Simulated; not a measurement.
Debugging a geometry optimisation of C₂H₃AlO₂, SMILES C=[C]1[O][Al]1[OH] (Python API).

The cells in order, each with its output:

In [1]:
```python
import itertools

import dft as az
from ase import Atoms
from ase.data import atomic_numbers, covalent_radii
import numpy as np
```

In [2]:
```python
atoms = Atoms(["C", "C", "O", "Al", "O", "H", "H", "H"], positions=[
    (1.4214, 1.0404, 0.4336),
    (0.6988, -0.0517, 0.2938),
    (0.5679, -1.5077, 0.5792),
    (-0.6514, -0.8575, -0.3735),
    (-2.3019, -1.001, -1.3141),
    (2.2991, 1.1209, 0.9778),
    (1.0228, 1.9948, -0.0268),
    (-2.9645, -0.7952, -0.6258),
])
mol = az.Crystal.molecule_from_ase(atoms)
```

In [3]:
```python
model = mol.calculation()
model = model.basis("def2-SVP")
model = model.functional("r2scan", dispersion="d4")
symbols = [site.symbol for site in mol.cartesian_sites]
start = np.array([site.position_ang for site in mol.cartesian_sites], dtype=float)
def progress(event):
    if event["event"] == "relax_step":
        row = event["data"]
        print(f"step {row['step']:3d}  E = {row['lagrangian_ev']:.6f} eV  largest force component {row['allowed_force_max_ev_ang']:.4f} eV/A")
```
```text
Traceback (most recent call last):
  File "<cell 3>", line 2, in <module>
    model = model.basis("def2-SVP")
  ...
dft.errors.InputError: .basis: cutoff (an energy: a number in eV, or e.g. 30 * az.Ry) is a number, got 'def2-SVP'
```

What is wrong, and how is it mended?

The fault: the basis name must go under gaussian=. The cap on steps that the faulty run carried goes too. Mended:

```diff
--- before
+++ after
@@
 model = mol.calculation()
-model = model.basis("def2-SVP")
+model = model.basis(gaussian="def2-SVP")
 model = model.functional("r2scan", dispersion="d4")
@@
 # %%
-rep = model.relax(force_tolerance=0.01, max_steps=30).session().plan().execute(on_event=progress).report
+rep = model.relax(force_tolerance=0.01).session().plan().execute(on_event=progress).report
 end = np.array(rep["positions_ang"])
```

Notebook, run cell by cell (the value of a cell's last expression is shown):

(earlier cells as before)

In [3]:
```python
model = mol.calculation()
model = model.basis(gaussian="def2-SVP")
model = model.functional("r2scan", dispersion="d4")
symbols = [site.symbol for site in mol.cartesian_sites]
start = np.array([site.position_ang for site in mol.cartesian_sites], dtype=float)
def progress(event):
    if event["event"] == "relax_step":
        row = event["data"]
        print(f"step {row['step']:3d}  E = {row['lagrangian_ev']:.6f} eV  largest force component {row['allowed_force_max_ev_ang']:.4f} eV/A")
```

In [4]:
```python
rep = model.relax(force_tolerance=0.01).session().plan().execute(on_event=progress).report
end = np.array(rep["positions_ang"])
```
```text
step   1  E = -12801.446067 eV  largest force component 7.2102 eV/A
step   2  E = -12802.353409 eV  largest force component 3.8282 eV/A
step   3  E = -12802.719431 eV  largest force component 1.8259 eV/A
step   4  E = -12802.867480 eV  largest force component 0.5922 eV/A
step   5  E = -12802.918207 eV  largest force component 0.3339 eV/A
step   6  E = -12802.937841 eV  largest force component 0.4843 eV/A
step   7  E = -12802.943167 eV  largest force component 1.0266 eV/A
step   8  E = -12802.775625 eV  largest force component 4.0501 eV/A
step   9  E = -12802.965509 eV  largest force component 0.3208 eV/A
step  10  E = -12802.980710 eV  largest force component 0.3523 eV/A
step  11  E = -12802.976838 eV  largest force component 0.6673 eV/A
step  12  E = -12802.985969 eV  largest force component 0.2706 eV/A
step  13  E = -12802.988895 eV  largest force component 0.3789 eV/A
step  14  E = -12802.990496 eV  largest force component 0.1358 eV/A
step  15  E = -12802.975321 eV  largest force component 0.4889 eV/A
step  16  E = -12802.991276 eV  largest force component 0.0575 eV/A
step  17  E = -12802.991645 eV  largest force component 0.0071 eV/A
```

In [5]:
```python
print(f"E = {rep['free_energy_ev']:.6f} eV = {rep['free_energy_ev'] / 27.211386246:.7f} Ha")
print("converged:", rep["converged"], " doubts:", rep["published_state_doubts"] or "none")
```
```text
E = -12802.991657 eV = -470.5012652 Ha
converged: True  doubts: none
```

In [6]:
```python
# pairs closer than 1.2 times the sum of covalent radii, before or after
radius = [covalent_radii[atomic_numbers[s]] for s in symbols]
span = lambda where, i, j: np.linalg.norm(where[i] - where[j])
bonded = [(i, j) for i, j in itertools.combinations(range(len(symbols)), 2) if min(span(start, i, j), span(end, i, j)) < 1.2 * (radius[i] + radius[j])]
print("pair        before    after (A)")
for i, j in bonded:
    print(f"{symbols[i]}{i}-{symbols[j]}{j}".ljust(10), f"{span(start, i, j):8.4f} {span(end, i, j):8.4f}")
for first, second in list(itertools.combinations(bonded, 2)):
    shared = set(first) & set(second)
    if shared and symbols[(j := shared.pop())] != "H":
        i, k = sorted((set(first) | set(second)) - {j})
        u, v = end[i] - end[j], end[k] - end[j]
        angle = np.degrees(np.arccos(np.clip(u @ v / np.linalg.norm(u) / np.linalg.norm(v), -1, 1)))
        print(f"final angle {symbols[i]}{i}-{symbols[j]}{j}-{symbols[k]}{k}: {angle:.2f} deg")
```
```text
pair        before    after (A)
C0-C1        1.3170   1.3324
C0-H5        1.0359   1.0969
C0-H6        1.1321   1.0921
C1-O2        1.4895   1.4308
C1-Al3       1.7081   1.8593
O2-Al3       1.6784   1.7365
Al3-O4       1.9051   1.6757
O4-H7        0.9773   0.9592
final angle C1-C0-H5: 120.54 deg
final angle C1-C0-H6: 120.44 deg
final angle C0-C1-O2: 127.17 deg
final angle C0-C1-Al3: 170.72 deg
final angle H5-C0-H6: 119.02 deg
final angle O2-C1-Al3: 62.11 deg
final angle C1-O2-Al3: 71.15 deg
final angle C1-Al3-O2: 46.74 deg
final angle C1-Al3-O4: 174.57 deg
final angle O2-Al3-O4: 138.69 deg
final angle Al3-O4-H7: 132.60 deg
```

Total energies depend on the basis set; only differences at equal settings carry meaning. The end point is the stationary point reached from this start; no frequency run checks that it is a minimum, and the basis set is modest. Hardware and time: 29 s on 1 thread of AMD EPYC 9B45 (Zen 5), with other jobs on the host, peak memory 0.23 GiB.
